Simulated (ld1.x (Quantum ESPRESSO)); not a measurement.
# An ultrasoft potential for Se, from input to tests

Do these settings give a usable potential? It is generated, then checked for transferability, scattering, ghosts and hardness.

Method: ld1.x (Quantum ESPRESSO) 7.5, PBE, scalar-relativistic.

## (1) Settings

Typed settings, in words:

```
element                 : selenium (Se, Z = 34)
type                    : ultrasoft
frozen core             : [Ar]
valence charge          : 16
reference configuration : 3d10 4s2 4p4
partial waves           : 4s (bound): rcut 1.40, rcutus 1.85 bohr; 4s channel at -0.25 Ry: rcut 1.40, rcutus 1.85 bohr; 4p (bound): rcut 1.80, rcutus 1.90 bohr; 4p channel at 3.15 Ry: rcut 1.80, rcutus 1.90 bohr; 3d (bound): rcut 0.80, rcutus 0.85 bohr; 3d channel at -0.6 Ry: rcut 0.80, rcutus 0.85 bohr
local potential         : all-electron potential smoothed inside 1.30 bohr (lloc = -1)
core correction         : a·sin(br)/r model core inside 0.50 bohr
augmentation charge     : built from norm-conserving waves at rcut, not smoothed further
```

The nodes and maxima of the atom's own shells, from an earlier all-electron run, set the scale for the radii.

All-electron outer shells of the reference configuration (PBE, scalar-relativistic, ld1.x):

```tsv
shell	level (eV)	outermost node (bohr)	outermost maximum (bohr)
3s	-213.51	0.24	0.50
3p	-152.98	0.21	0.50
3d	-53.12	–	0.45
4s	-17.29	0.70	1.51
4p	-6.51	0.74	1.82
```

## (2) Generating the potential

Contents of Se.in:

```
 &input
   title='Se', zed=34., rel=1, dft='PBE', iswitch=3,
   config='[Ar] 3d10 4s2 4p4',
   nld=3, rlderiv=2.05, eminld=-6.0, emaxld=5.0, deld=0.02
 /
 &inputp
   pseudotype=3, tm=.true., lloc=-1, rcloc=1.30,
   nlcc=.true., rcore=0.50,
   file_pseudopw='Se.UPF', file_wfcaegen='ae.wfc', file_wfcncgen='nc.wfc', file_beta='beta', file_chi='chi', file_wfcusgen='us.wfc'
 /
6
4S  1  0   2.00   0.00  1.40  1.85  0.0
4S  1  0   0.00  -0.25  1.40  1.85  0.0
4P  2  1   4.00   0.00  1.80  1.90  0.0
4P  2  1   0.00   3.15  1.80  1.90  0.0
3D  3  2  10.00   0.00  0.80  0.85  0.0
3D  3  2   0.00  -0.60  0.80  0.85  0.0
 &test
   configts(1)='3d10 4s2 4p4'
 /
```

Run with:

```bash
ld1.x < Se.in > Se.out
```

Output in Se.out (without the banner and most projector matrices):

```text
     Program LD1 v.7.5
     --------------------------- All-electron run ----------------------------

     Se
     scalar relativistic calculation

     atomic number is 34.00
     dft =PBE   lsd =0 sic =0 latt =0  beta=0.20 tr2=1.0E-14
     Exchange-correlation= PBE
                           (   1   4   3   4   0   0   0)
     mesh =1211 r(mesh) =  99.34906 a.u. xmin = -7.00 dx = 0.01250
     1 Ry =  13.60569312 eV, c = 137.03599908

     n l     nl                  e(Ry)          e(Ha)          e(eV)
     1 0     1S 1( 2.00)      -919.1109      -459.5554    -12505.1404
     2 0     2S 1( 2.00)      -118.1270       -59.0635     -1607.1992
     2 1     2P 1( 6.00)      -103.8987       -51.9494     -1413.6139
     3 0     3S 1( 2.00)       -15.6929        -7.8465      -213.5132
     3 1     3P 1( 6.00)       -11.2438        -5.6219      -152.9802
     3 2     3D 1(10.00)        -3.9046        -1.9523       -53.1252
     4 0     4S 1( 2.00)        -1.2706        -0.6353       -17.2871
     4 1     4P 1( 4.00)        -0.4786        -0.2393        -6.5114

     final scf error:  7.1E-15 reached in  37 iterations

     Etot =   -4859.930912 Ry,   -2429.965456 Ha,  -66122.728588 eV

     Ekin =    4959.210068 Ry,    2479.605034 Ha,   67473.490323 eV
     Encl =  -11716.142983 Ry,   -5858.071491 Ha, -159406.246009 eV
     Eh   =    2072.608841 Ry,    1036.304420 Ha,   28199.279851 eV
     Exc  =    -175.606838 Ry,     -87.803419 Ha,   -2389.252753 eV

     normalization and overlap integrals

     s(1S/1S) =  1.000000  <r> =   0.0441  <r2> =    0.0026  r(max) =   0.0287
     s(2S/2S) =  1.000000  <r> =   0.1959  <r2> =    0.0453  r(max) =   0.1651
     s(2P/2P) =  1.000000  <r> =   0.1711  <r2> =    0.0359  r(max) =   0.1318
     s(3S/3S) =  1.000000  <r> =   0.5740  <r2> =    0.3794  r(max) =   0.5021
     s(3P/3P) =  1.000000  <r> =   0.5896  <r2> =    0.4078  r(max) =   0.5021
     s(3D/3D) =  1.000000  <r> =   0.6306  <r2> =    0.4978  r(max) =   0.4544
     s(4S/4S) =  1.000000  <r> =   1.7954  <r2> =    3.7077  r(max) =   1.5085
     s(4P/4P) =  1.000000  <r> =   2.3024  <r2> =    6.2781  r(max) =   1.8196

     ------------------------ End of All-electron run ------------------------

     --------------------- Generating US pseudopotential ---------------------

      Generating local potential from pseudized AE potential:
      Matching radius rcloc =   1.3000

      Local pseudo, rcloc= 1.315 Estimated cut-off energy=    14.15 Ry

      Computing core charge for nlcc:

       r > 0.50 : true rho core
       r < 0.50 : rho core = a sin(br)/r    a=  38.46  b=   4.18

      Integrated core pseudo-charge :   9.20

      Wfc   4S  rcut= 1.417  Using Troullier-Martins method
      Wfc-us  4S rcutus= 1.866  Estimated cut-off energy=    13.71 Ry

      Wfc   4S  rcut= 1.417  Using Troullier-Martins method
      Wfc-us  4S rcutus= 1.866  Estimated cut-off energy=    16.24 Ry

      Wfc   4P  rcut= 1.820  Using Troullier-Martins method
      Wfc-us  4P rcutus= 1.913  Estimated cut-off energy=    20.65 Ry

      Wfc   4P  rcut= 1.820  Using Troullier-Martins method
      Wfc-us  4P rcutus= 1.913  Estimated cut-off energy=    66.34 Ry

      Wfc   3D  rcut= 0.797  Using Troullier-Martins method
      Wfc-us  3D rcutus= 0.860  Estimated cut-off energy=   157.87 Ry

      Wfc   3D  rcut= 0.797  Using Troullier-Martins method
      Wfc-us  3D rcutus= 0.860  Estimated cut-off energy=   195.65 Ry

     ------------------- End of pseudopotential generation -------------------

     [... the all-electron block is printed once more ...]


     Computing logarithmic derivative in   2.04912
     Computing logarithmic derivative in   2.04912
     Computing the partial wave expansion
     R is outside the sphere for l=    0 j= 0.00
     R is outside the sphere for l=    0 j= 0.00
     R is outside the sphere for l=    1 j= 0.00
     R is outside the sphere for l=    1 j= 0.00
     R is outside the sphere for l=    2 j= 0.00
     R is outside the sphere for l=    2 j= 0.00

     ---------------------- Testing the pseudopotential ----------------------

     Se
     scalar relativistic calculation

     atomic number is 34.00   valence charge is 16.00
     dft =PBE   lsd =0 sic =0 latt =0  beta=0.20 tr2=1.0E-14
     mesh =1211 r(mesh) =  99.34906 xmin = -7.00 dx = 0.01250

     n l     nl             e AE (Ry)        e PS (Ry)    De AE-PS (Ry)
     3 2     3D   1(10.00)       -3.90463       -3.90463        0.00000
     1 0     4S   1( 2.00)       -1.27058       -1.27058        0.00000
     2 1     4P   1( 4.00)       -0.47858       -0.47858        0.00000

     eps = 1.0E-16  iter =  6

     Etot =   -4859.930912 Ry,   -2429.965456 Ha,  -66122.728588 eV
     Etotps =  -286.813766 Ry,    -143.406883 Ha,   -3902.300077 eV

     Ekin =     152.155725 Ry,      76.077863 Ha,    2070.184102 eV
     Encl =    -561.646972 Ry,    -280.823486 Ha,   -7641.596340 eV
     Ehrt =     224.443677 Ry,     112.221839 Ha,    3053.711794 eV
     Ecxc =     -62.809406 Ry,     -31.404703 Ha,    -854.565508 eV
     (Ecc =     -23.673440 Ry,     -11.836720 Ha,    -322.093554 eV)
     Epseu=     -38.956790 Ry,     -19.478395 Ha,    -530.034125 eV

     ---------------------- End of pseudopotential test ----------------------
```

Run time: 2.7 s. Hardware: 1 thread of AMD EPYC 9R14, shared host. (Generation and the later configuration tests together.)

Partial waves on a coarse radial grid (AE all-electron, PS pseudo):

```csv
r (bohr),3d AE,3d PS
0.095,0.1943,0.0183
0.190,0.6578,0.1313
0.285,1.0302,0.3680
0.380,1.2154,0.6712
0.475,1.2484,0.9340
0.570,1.1882,1.0692
0.665,1.0815,1.0596
0.760,0.9574,0.9574
0.855,0.8322,0.8322
0.950,0.7145,0.7145
1.045,0.6080,0.6080
1.140,0.5143,0.5143
1.235,0.4330,0.4330
1.330,0.3635,0.3635
1.425,0.3044,0.3044
1.520,0.2544,0.2544
1.615,0.2122,0.2122
1.710,0.1768,0.1768
1.805,0.1471,0.1471
1.900,0.1223,0.1223
1.995,0.1016,0.1016
2.090,0.0843,0.0843
2.185,0.0699,0.0699
2.280,0.0580,0.0580
2.375,0.0480,0.0480
2.470,0.0398,0.0398
```

## (3) Configuration tests

Contents of Se.test.in:

```
 &input
   title='Se', zed=34., rel=1, dft='PBE', iswitch=2,
   config='[Ar] 3d10 4s2 4p4'
 /
 &test
   file_pseudo='Se.UPF', nconf=8,
   configts(1)='3d10 4s2 4p4',
   configts(2)='3d10 4s2 4p3',
   configts(3)='3d10 4s2 4p2',
   configts(4)='3d10 4s2 4p1',
   configts(5)='3d9 4s2 4p5',
   configts(6)='3d10 4s1 4p4',
   configts(7)='3d10 4s2 4p4.3',
   configts(8)='3d10 4s2 4p3.5'
 /
```

Run with:

```bash
ld1.x < Se.test.in > Se.test.out
```

Se.test.out, the pseudopotential blocks, each with the warnings that came before it:

```text
     ---------------------- Testing the pseudopotential ----------------------

     Se
     scalar relativistic calculation

     atomic number is 34.00   valence charge is 16.00
     dft =PBE   lsd =0 sic =0 latt =0  beta=0.20 tr2=1.0E-14
     mesh =1211 r(mesh) =  99.34906 xmin = -7.00 dx = 0.01250

     n l     nl             e AE (Ry)        e PS (Ry)    De AE-PS (Ry)
     3 2     3D   1(10.00)       -3.90463       -3.90463        0.00000
     1 0     4S   1( 2.00)       -1.27058       -1.27058        0.00000
     2 1     4P   1( 4.00)       -0.47858       -0.47858        0.00000

     eps = 1.1E-16  iter =  6

     Etot =   -4859.930912 Ry,   -2429.965456 Ha,  -66122.728588 eV
     Etotps =  -286.813766 Ry,    -143.406883 Ha,   -3902.300077 eV

     Ekin =     152.155725 Ry,      76.077863 Ha,    2070.184102 eV
     Encl =    -561.646972 Ry,    -280.823486 Ha,   -7641.596340 eV
     Ehrt =     224.443677 Ry,     112.221839 Ha,    3053.711794 eV
     Ecxc =     -62.809406 Ry,     -31.404703 Ha,    -854.565508 eV
     (Ecc =     -23.673440 Ry,     -11.836720 Ha,    -322.093554 eV)
     Epseu=     -38.956790 Ry,     -19.478395 Ha,    -530.034125 eV

     ---------------------- End of pseudopotential test ----------------------

     Warning: n=3, l=2 expected 0 nodes, found 1
     ---------------------- Testing the pseudopotential ----------------------

     Se
     scalar relativistic calculation

     atomic number is 34.00   valence charge is 16.00
     dft =PBE   lsd =0 sic =0 latt =0  beta=0.20 tr2=1.0E-14
     mesh =1211 r(mesh) =  99.34906 xmin = -7.00 dx = 0.01250

     n l     nl             e AE (Ry)        e PS (Ry)    De AE-PS (Ry)
     3 2     3D   1(10.00)       -4.67522       -4.56225       -0.11296  !
     1 0     4S   1( 2.00)       -1.97407       -1.92854       -0.04553  !
     2 1     4P   1( 3.00)       -1.13236       -1.10147       -0.03089  !

     eps = 8.8E-15  iter = 21

     Etot =   -4859.133820 Ry,   -2429.566910 Ha,  -66111.883602 eV
     Etotps =  -286.030603 Ry,    -143.015301 Ha,   -3891.644606 eV
     dEtot_ae =       0.797092 Ry
     dEtot_ps =       0.783163 Ry,   Delta E=       0.013929 Ry

     Ekin =     152.226051 Ry,      76.113026 Ha,    2071.140940 eV
     Encl =    -551.190065 Ry,    -275.595032 Ha,   -7499.322871 eV
     Ehrt =     214.208816 Ry,     107.104408 Ha,    2914.459417 eV
     Ecxc =     -62.326658 Ry,     -31.163329 Ha,    -847.997383 eV
     (Ecc =     -23.673440 Ry,     -11.836720 Ha,    -322.093554 eV)
     Epseu=     -38.948748 Ry,     -19.474374 Ha,    -529.924709 eV

     ---------------------- End of pseudopotential test ----------------------
```

6 tests gave no usable energy difference (3d10 4s2 4p2; 3d10 4s2 4p1; 3d9 4s2 4p5; 3d10 4s1 4p4; others); the test run stopped with "negative rho".

Energies count from the reference configuration 3d10 4s2 4p4; the error is all-electron less pseudo. A star marks tests that logged a warning.

```csv
valence configuration,charge,ΔE all-electron (eV),error AE − PS (meV)
3d10 4s2 4p3 *,+1,10.845,+190
```

## (4) Does it scatter like the atom?

Taken from the files of the generation run. The phase is arctan(r·u′/u) with u = r·R, unwrapped, with energies in Ry. A pole is an energy at which the radial function vanishes at the test radius. The pseudo phase is shifted by a multiple of π to meet the all-electron one at the reference energy. Levels narrower than the energy grid can be missing from the poles. The last column is the largest difference on the grid between −1 and +1 Ry.

```tsv
channel	radius (bohr)	reference (Ry)	poles AE	poles PS	window around the reference with phases within 0.05 rad (Ry)	largest difference near zero (rad)
s	2.05	-1.27	0.67	0.67, 3.00	below 2.8	0.000
p	2.05	-0.48	2.24	-0.20, 4.49	-0.8 to -0.3	2.968
d	2.05	-3.90	-3.87, 4.94	-3.87, 4.84	the whole range	0.004
```

Phases (rad) along the scan:

```csv
E (Ry),p AE,p PS,d AE,d PS
-6.00,1.347,1.336,1.368,1.368
-5.48,1.333,1.321,1.357,1.357
-4.96,1.317,1.302,1.342,1.342
-4.44,1.297,1.278,1.315,1.315
-3.92,1.271,1.247,-0.993,-0.994
-3.40,1.236,1.207,-1.795,-1.795
-2.88,1.189,1.149,-1.829,-1.829
-2.36,1.116,1.064,-1.858,-1.858
-1.84,0.994,0.922,-1.891,-1.891
-1.32,0.751,0.658,-1.934,-1.934
-0.80,0.187,0.129,-1.993,-1.993
-0.28,-0.662,-0.787,-2.083,-2.083
0.24,-1.134,-4.042,-2.235,-2.236
0.76,-1.342,-4.310,-2.530,-2.534
1.28,-1.454,-4.448,-3.123,-3.135
1.80,-1.526,-4.531,-3.830,-3.844
2.32,-1.578,-4.588,-4.231,-4.241
2.84,-1.620,-4.629,-4.429,-4.437
3.36,-1.657,-4.661,-4.542,-4.548
3.88,-1.694,-4.687,-4.615,-4.622
4.40,-1.733,-4.709,-4.668,-4.676
4.92,-1.778,-4.728,-4.711,-4.719
```

## (5) Plane-wave convergence, by spherical Bessel functions

This step uses the generator's waves and projectors in a separate script. Basis: spherical Bessel functions vanishing at 20 bohr, q² up to the cutoff; potential fixed at the reference.

Even at 400 Ry an occupied level stays 317 mRy from its reference, so no cutoffs are read; the levels have long settled, so the basis size isn't the cause: the level found isn't the valence state, or the test fails for this file. The ghost test is not conclusive.

## (6) Results

```
                                                quantity                                                                       value
                                                 cutoffs                                                              not determined
                                            bound ghosts                                                              not determined
                            largest test error (AE − PS)  +190 meV, for 3d10 4s2 4p3 (this test logged a warning) (6 tests unsolved)
largest phase difference near zero energy, channels read                                                                   2.968 rad
         lowest eigenvalue of the overlap (Bessel basis)                                                                   0.293 (s)
```

What this shows: By total energies transferability is poor: the largest error is 190 meV on 10.8 eV, for 3d10 4s2 4p3. The test run broke off, so later configurations gave nothing; the verdict rests on few tests. Even at 400 Ry an occupied level stays 317 mRy from its reference, so no cutoffs are read; the levels have long settled, so the basis size isn't the cause: the level found isn't the valence state, or the test fails for this file. Ghosts could not be judged. Of the channels read, p scatters worst near zero energy, by up to 2.97 rad. A step near π is an extra or missing state, not a misfit of shape. The pseudo curves have a pole with no partner nearby in the atom's: p at -0.20 Ry. All of this concerns the isolated atom, not yet a solid.
